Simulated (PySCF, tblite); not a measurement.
**C3H10GeO2S: geometry, infrared bands and NMR shifts**

Wanted: the infrared bands and NMR shifts of C3H10GeO2S (`C[O][GeH2][O]CCS`), by calculation.

Computed with tblite 0.8.0 and PySCF 2.14.0, with density-fitted response routines of our own, on a single molecule in the gas phase. Atoms count from 0, in the outputs and in this text.

## 1. The molecule as given

17 atoms, charge 0, multiplicity 1; geometry from: force field or distance geometry start.

Bonds of the start (Å): C0–O1 1.41, O1–Ge2 1.81, Ge2–O3 1.81, O3–C4 1.39, C4–C5 1.52, C5–S6 1.82, C0–H7 1.12, C0–H8 1.11, C0–H9 1.11, Ge2–H10 1.54, Ge2–H11 1.55, C4–H12 1.11, C4–H13 1.12, C5–H14 1.11, C5–H15 1.12, S6–H16 1.41.

## 2. Geometry optimisation with GFN2-xTB

What the job is given:

```
{"job": {"kind": "relax", "xc": "GFN2-xTB", "basis": "xTB"}, "charge": 0, "multiplicity": 1}
C      2.552700     1.143600    -0.180000
O      2.188600     0.025800    -0.951400
Ge     1.495400    -1.203900     0.181100
O     -0.040100    -0.560000     0.889900
C     -0.980400    -0.426500    -0.129400
C     -2.283300     0.118000     0.441300
S     -3.518800     0.321400    -0.874200
H      1.654900     1.609600     0.300700
H      2.992600     1.902700    -0.853800
H      3.306300     0.890200     0.590600
H      2.492300    -1.520800     1.309200
H      1.191100    -2.509600    -0.603400
H     -0.616000     0.295300    -0.894500
H     -1.186400    -1.411300    -0.614000
H     -2.673900    -0.575600     1.211600
H     -2.095500     1.106300     0.932500
H     -4.486400     0.807000     0.032300
```

Command:

```
$ OMP_NUM_THREADS=1 python probes_run.py task.json out
```

This one command runs all jobs of the session in turn.

Log:

```text
step      E/eV     max force
  0    -675.58251    1.478
  1    -675.72545    0.853
  2    -675.80220    0.516
  3    -675.82249    0.390
  4    -675.86065    0.351
  5    -675.87034    0.329
  6    -675.90046    0.346
  7    -675.91394    0.323
  8    -675.92550    0.214
  9    -675.93175    0.234
 10    -675.94022    0.251
 11    -675.95034    0.242
 12    -675.96301    0.276
 13    -675.97526    0.278
 14    -675.98497    0.244
 15    -675.99297    0.265
 16    -676.00083    0.282
 17    -676.00840    0.275
 18    -676.01526    0.222
 19    -676.02110    0.223
 20    -676.02634    0.305
 21    -676.03135    0.271
 22    -676.03560    0.148
 23    -676.03879    0.133
 24    -676.04134    0.143
 25    -676.04379    0.178
 26    -676.04645    0.151
 27    -676.04904    0.112
 28    -676.05107    0.120
 29    -676.05261    0.105
 30    -676.05390    0.098
 31    -676.05486    0.067
 32    -676.05555    0.056
 33    -676.05615    0.070
 34    -676.05688    0.081
 35    -676.05777    0.072
 36    -676.05868    0.076
 37    -676.05941    0.064
 38    -676.06001    0.065
 39    -676.06062    0.065
 40    -676.06143    0.064
 41    -676.06218    0.068
 42    -676.06291    0.078
 43    -676.06364    0.077
 44    -676.06433    0.062
 45    -676.06494    0.052
 46    -676.06546    0.050
 47    -676.06590    0.049
 48    -676.06627    0.048
 49    -676.06659    0.044
 50    -676.06685    0.040
 51    -676.06707    0.037
 52    -676.06724    0.030
 53    -676.06738    0.031
 54    -676.06752    0.031
 55    -676.06772    0.035
 56    -676.06795    0.037
 57    -676.06814    0.032
 58    -676.06826    0.024
 59    -676.06834    0.022
 60    -676.06841    0.021
 61    -676.06850    0.021
 62    -676.06859    0.020
 63    -676.06864    0.015
 64    -676.06868    0.017
 65    -676.06871    0.015
 66    -676.06875    0.016
 67    -676.06878    0.017
 68    -676.06881    0.013
 69    -676.06883    0.012
 70    -676.06885    0.012
 71    -676.06887    0.016
 72    -676.06891    0.020
 73    -676.06895    0.021
 74    -676.06899    0.017
 75    -676.06904    0.017
 76    -676.06909    0.019
 77    -676.06914    0.024
 78    -676.06922    0.025
 79    -676.06930    0.019
 80    -676.06940    0.029
 81    -676.06952    0.036
 82    -676.06967    0.038
 83    -676.06984    0.040
 84    -676.07002    0.030
 85    -676.07016    0.027
 86    -676.07028    0.026
 87    -676.07041    0.026
 88    -676.07051    0.021
 89    -676.07056    0.012
 90    -676.07058    0.012
 91    -676.07060    0.011
 92    -676.07062    0.010
 93    -676.07065    0.011
 94    -676.07069    0.018
 95    -676.07075    0.021
 96    -676.07083    0.024
 97    -676.07094    0.024
 98    -676.07106    0.023
 99    -676.07116    0.022
100    -676.07122    0.019
101    -676.07127    0.015
102    -676.07131    0.010
```

Along the way: (not every step is listed)

| step | energy from step 0 (eV) | largest force (eV/Å) |
| --- | --- | --- |
| 0 | 0.0000 | 1.4778 |
| 1 | -0.1429 | 0.8526 |
| 2 | -0.2197 | 0.5165 |
| 3 | -0.2400 | 0.3903 |
| 4 | -0.2781 | 0.3514 |
| 5 | -0.2878 | 0.3289 |
| 6 | -0.3179 | 0.3463 |
| 7 | -0.3314 | 0.3226 |
| 8 | -0.3430 | 0.2141 |
| 16 | -0.4183 | 0.2817 |
| 24 | -0.4588 | 0.1426 |
| 32 | -0.4730 | 0.0563 |
| 40 | -0.4789 | 0.0637 |
| 48 | -0.4838 | 0.0480 |
| 56 | -0.4854 | 0.0365 |
| 64 | -0.4862 | 0.0175 |
| 72 | -0.4864 | 0.0202 |
| 80 | -0.4869 | 0.0287 |
| 88 | -0.4880 | 0.0211 |
| 96 | -0.4883 | 0.0240 |
| 97 | -0.4884 | 0.0237 |
| 98 | -0.4886 | 0.0232 |
| 99 | -0.4887 | 0.0216 |
| 100 | -0.4887 | 0.0191 |
| 101 | -0.4888 | 0.0145 |
| 102 | -0.4888 | 0.0098 |

Distances of close pairs at the start and the end, largest changes first:

| bond | before (Å) | after (Å) | change (Å) |
| --- | --- | --- | --- |
| S6–H16 | 1.412 | 1.331 | -0.081 |
| O1–Ge2 | 1.810 | 1.750 | -0.060 |
| Ge2–H11 | 1.553 | 1.497 | -0.057 |
| Ge2–O3 | 1.810 | 1.755 | -0.054 |
| Ge2–H10 | 1.538 | 1.498 | -0.040 |
| C5–H15 | 1.120 | 1.090 | -0.029 |
| C0–H7 | 1.120 | 1.093 | -0.027 |
| C4–H13 | 1.117 | 1.096 | -0.021 |

The end geometry stands in the next job.

## 3. Vibrational analysis with GFN2-xTB

What the job is given:

```
{"job": {"kind": "ir", "xc": "GFN2-xTB", "basis": "xTB"}, "charge": 0, "multiplicity": 1}
C      2.522229     1.242224    -0.236157
O      2.379484    -0.119289    -0.589067
Ge     1.566694    -1.381678     0.310200
O     -0.094521    -0.919596     0.639153
C     -1.057808    -0.483306    -0.292115
C     -2.234097     0.080543     0.487936
S     -3.500016     0.669988    -0.694314
H      1.586455     1.669415     0.133625
H      2.825514     1.776893    -1.137844
H      3.290740     1.367962     0.529929
H      2.021957    -1.575844     1.724531
H      1.722528    -2.504807    -0.666604
H     -0.649533     0.289540    -0.955824
H     -1.398424    -1.318384    -0.915276
H     -2.673945    -0.693944     1.115376
H     -1.911357     0.918632     1.105866
H     -4.402897     0.993681     0.229045
```

Log:

```text
mode    cm-1     km/mol
  1      -8.6      1.42
  2      45.3      5.22
  3      64.0      0.32
  4      81.9      0.49
  5      88.8      1.89
  6     130.8      4.57
  7     141.4     47.78
  8     167.5     12.73
  9     235.8     13.89
 10     243.7     10.23
 11     298.3     23.47
 12     479.3    105.30
 13     514.7    105.36
 14     556.8    131.81
 15     610.6      5.19
 16     686.7    209.91
 17     744.6    163.28
 18     768.8      3.17
 19     795.7      1.40
 20     836.6      9.90
 21     984.6      0.06
 22    1049.2    157.71
 23    1072.1    142.63
 24    1083.5     19.25
 25    1130.7      1.12
 26    1138.3      6.58
 27    1154.7      6.32
 28    1215.2      1.40
 29    1259.8      0.04
 30    1340.6      2.41
 31    1412.3      0.33
 32    1448.7      3.79
 33    1477.9      3.11
 34    1482.3      2.05
 35    1490.4      0.69
 36    1966.9    127.78
 37    2015.1    471.78
 38    2437.8    118.63
 39    2886.8     34.83
 40    2913.6     39.53
 41    2935.8     41.45
 42    2951.8     36.97
 43    2977.8     27.94
 44    2982.1     16.63
 45    2992.3     10.41
```

Which atoms move in the most intense modes:

| cm⁻¹ | km/mol | atoms |
| --- | --- | --- |
| 557 | 131.8 | O3 58 %, C4 10 % |
| 687 | 209.9 | H11 48 %, H10 46 % |
| 745 | 163.3 | H11 49 %, H10 48 % |
| 1049 | 157.7 | O1 38 %, C0 34 %, C4 12 %, O3 11 % |
| 1072 | 142.6 | C4 35 %, O3 33 %, O1 12 %, C0 11 % |
| 1967 | 127.8 | H10 65 %, H11 34 % |
| 2015 | 471.8 | H11 64 %, H10 34 % |
| 2438 | 118.6 | H16 97 % |

## 4. Nuclear shieldings: PBE0/pcSseg-1

The job, as its differences from that of step 3:

```diff
@@ -1,2 +1,2 @@
-{"job": {"kind": "ir", "xc": "GFN2-xTB", "basis": "xTB"}, "charge": 0, "multiplicity": 1}
+{"job": {"kind": "nmr", "xc": "PBE0", "basis": "pcSseg-1"}, "charge": 0, "multiplicity": 1}
 C      2.522229     1.242224    -0.236157
```

Level: GIAO PBE0/pcSseg-1 NMR shielding, non-relativistic, gas phase.

Log:

```text
coarse grid: 64352 points
cycle   1  E = -2744.8148709865  dE =  6.725e-02  |g| = 1.260e+00  |ddm| = 3.713e+00
cycle   2  E = -2744.4825798674  dE =  3.323e-01  |g| = 1.830e+00  |ddm| = 2.057e+00
cycle   3  E = -2745.0028308988  dE = -5.203e-01  |g| = 2.249e-01  |ddm| = 1.499e+00
cycle   4  E = -2745.0111571026  dE = -8.326e-03  |g| = 7.000e-02  |ddm| = 1.858e-01
cycle   5  E = -2745.0116630228  dE = -5.059e-04  |g| = 9.751e-03  |ddm| = 4.976e-02
cycle   6  E = -2745.0116765653  dE = -1.354e-05  |g| = 3.223e-03  |ddm| = 1.034e-02
cycle   7  E = -2745.0116785467  dE = -1.981e-06  |g| = 1.152e-03  |ddm| = 3.467e-03
final grid: 134544 points
cycle   8  E = -2745.0117315971  dE =  4.199e-07  |g| = 1.966e-03  |ddm| = 2.736e-03
cycle   9  E = -2745.0117300048  dE =  1.592e-06  |g| = 3.553e-03  |ddm| = 3.917e-03
cycle  10  E = -2745.0117323189  dE = -2.314e-06  |g| = 1.334e-04  |ddm| = 2.497e-03
cycle  11  E = -2745.0117323229  dE = -4.005e-09  |g| = 1.733e-05  |ddm| = 1.122e-04
cycle  12  E = -2745.0117323230  dE = -6.867e-11  |g| = 5.352e-06  |ddm| = 2.193e-05
converged SCF energy = -2745.0117323230

GIAO shielding tensors (ppm)
atom      isotropic    diamagn.    paramagn.     s11        s22        s33       span
  0 C      130.728     244.244    -113.516    100.666    106.526    184.993     84.327
  1 O      312.765     401.114     -88.348    252.781    321.214    364.302    111.521
  2 Ge    1330.518    2756.604   -1426.086   1288.898   1304.869   1397.786    108.888
  3 O      283.155     404.083    -120.927    234.737    297.840    316.888     82.151
  4 C      119.519     244.034    -124.514     86.419    105.843    166.296     79.877
  5 C      154.934     249.274     -94.339    134.020    160.933    169.850     35.830
  6 S      639.516    1053.641    -414.125    512.546    540.119    865.884    353.338
  7 H       27.769      32.312      -4.543     22.351     27.185     33.772     11.421
  8 H       27.595      28.598      -1.004     23.584     24.853     34.347     10.764
  9 H       27.866      28.343      -0.477     23.563     25.259     34.778     11.215
 10 H       26.607      29.270      -2.663     19.454     21.899     38.467     19.014
 11 H       26.615      28.917      -2.302     19.759     21.519     38.565     18.806
 12 H       27.686      32.456      -4.770     21.281     29.205     32.570     11.289
 13 H       27.814      30.429      -2.615     22.270     28.933     32.239      9.969
 14 H       28.763      30.436      -1.674     22.696     29.448     34.144     11.448
 15 H       28.755      31.880      -3.126     22.985     29.302     33.976     10.990
 16 H       30.118      28.067       2.051     22.176     27.371     40.808     18.632
```

It took 81 s on 1 thread of Arm Neoverse N1, shared host; peak memory 1 GiB.

The references, computed at this level on geometries of the same kind, shield at (ppm): 1H TMS 31.72, 13C TMS 186.9, 17O H2O 336.1, 33S CS2 504, 73Ge GeMe4 1331. Their shielding less the atom's gives the shift. The references are single molecules in the gas phase, so shifts against H2O, NH3, PH3, H3PO4 or CFCl3 are not on the usual liquid scales and can be off by tens of ppm. Atoms listed in one row are averaged.

| atoms | environment | σ (ppm) | δ (ppm) |
| --- | --- | --- | --- |
| C4 | sp3 CH2 bonded to O | 119.5 | 67.4 |
| C0 | methyl carbon bonded to O | 130.7 | 56.2 |
| C5 | sp3 CH2 bonded to S | 154.9 | 32.0 |
| H10, H11 | hydrogen on a germanium bonded to 2 O | 26.61 | 5.11 |
| H7, H8, H9 | hydrogen on a methyl carbon bonded to O | 27.74 | 3.97 |
| H12, H13 | hydrogen on an sp3 CH2 bonded to O | 27.75 | 3.97 |
| H14, H15 | hydrogen on an sp3 CH2 bonded to S | 28.76 | 2.96 |
| H16 | hydrogen on a thiol sulfur | 30.12 | 1.60 |
| O3 | oxygen bonded to C, Ge | 283.2 | 52.9 |
| O1 | oxygen bonded to C, Ge | 312.8 | 23.3 |
| Ge2 | germanium bonded to 2 O, 2 H | 1331 | 0 |
| S6 | thiol sulfur | 640 | -136 |

Charges from the same density, by scheme (e):

| atoms | Mulliken | IAO | Hirshfeld | ESP fit |
| --- | --- | --- | --- | --- |
| C0 | -0.01 | -0.20 | -0.04 | -0.11 |
| O1 | -0.73 | -0.62 | -0.25 | -0.44 |
| Ge2 | 0.96 | 1.06 | 0.48 | 0.65 |
| O3 | -0.74 | -0.62 | -0.24 | -0.57 |
| C4 | 0.11 | -0.04 | 0.00 | 0.51 |
| C5 | -0.35 | -0.33 | -0.08 | -0.49 |
| S6 | -0.16 | -0.09 | -0.07 | -0.36 |

Mayer bond orders: C0–O1 0.90, O1–Ge2 0.85, Ge2–O3 0.82, O3–C4 0.90, C4–C5 1.02, C5–S6 1.02.

The fields below are evaluated on a grid from the run's orbitals.

Frontier orbitals at PBE0/pcSseg-1, with the share of their density that lies nearest to each atom:

| orbital | energy (eV) | lies on |
| --- | --- | --- |
| HOMO | -6.83 | S6 78 %; H16 9 % |
| LUMO | 0.61 | S6 31 %; H16 26 %; C5 8 % |

ELF in a plane through or near 6 of the atoms.

Values, 10 rows by 14 columns:
```
0.00 0.00 0.00 0.00 0.00 0.00 0.00 0.00 0.00 0.00 0.00 0.00 0.00 0.00
0.00 0.00 0.00 0.00 0.00 0.00 0.00 0.00 0.00 0.00 0.00 0.00 0.00 0.00
0.00 0.00 0.00 0.01 0.06 0.21 0.10 0.00 0.00 0.03 0.26 0.04 0.00 0.00
0.00 0.00 0.00 0.31 0.51 0.99 0.92 0.00 0.01 0.09 0.59 0.84 0.41 0.00
0.00 0.00 0.01 0.48 0.57 0.52 0.02 0.05 0.19 0.57 0.53 0.99 0.83 0.00
0.00 0.00 0.00 0.03 0.64 0.51 0.28 0.55 0.80 0.26 0.29 0.21 0.04 0.00
0.00 0.00 0.00 0.00 0.14 0.68 0.20 0.83 0.11 0.28 0.23 0.00 0.00 0.00
0.00 0.00 0.00 0.00 0.13 0.31 0.18 0.34 0.01 0.00 0.00 0.00 0.00 0.00
0.00 0.00 0.00 0.00 0.02 0.13 0.04 0.00 0.00 0.00 0.00 0.00 0.00 0.00
0.00 0.00 0.00 0.00 0.00 0.00 0.00 0.00 0.00 0.00 0.00 0.00 0.00 0.00
```
The map spans 14.0 Å across and 10.0 Å up, centred on the molecule. Atoms in the plane (x, y in Å): C0 (-2.5, 1.2), Ge2 (-1.5, -1.4), O3 (0.1, -1.0), C5 (2.2, 0.1), H7 (-1.6, 1.6), H16 (4.4, 1.0).

On the surface of density 0.002 e/bohr³ the electrostatic potential runs from -1.25 V near O1 to 1.24 V near H11.

## 5. Summary of results

```
                                                              quantity                             value
                             strongest single infrared mode (GFN2-xTB)             2015 cm⁻¹, 472 km/mol
                                          zero-point energy (GFN2-xTB)                     76.2 kcal/mol
                                13C shifts against TMS (PBE0/pcSseg-1)              67.4, 56.2, 32.0 ppm
1H shifts against TMS (PBE0/pcSseg-1, means over atoms taken as alike)  5.11, 3.97, 3.97, 2.96, 1.60 ppm
                                17O shifts against H2O (PBE0/pcSseg-1)                    52.9, 23.3 ppm
                             73Ge shifts against GeMe4 (PBE0/pcSseg-1)                             0 ppm
                                33S shifts against CS2 (PBE0/pcSseg-1)                          -136 ppm
                                 surface potential, least and greatest                -1.25 V and 1.24 V
```

In words: Relaxing lowered the energy by 0.489 eV in 102 steps; the close pair that moved most is S6–H16, from 1.412 to 1.331 Å. The lowest mode is slightly imaginary (9i cm⁻¹), a soft motion within the noise of the Hessian, so the minimum is not strictly shown. The strongest single mode, at 2015 cm⁻¹, moves mainly H11 and H10. Unscaled tight-binding wavenumbers are off by several per cent, some by more. Its intensities can rank the bands wrongly. At PBE0/pcSseg-1: The widest tensor belongs to S6: span 353 ppm, with a paramagnetic part of -414 ppm. Spin-orbit coupling is left out, which matters for shieldings and couplings at and beside the heavy atoms.
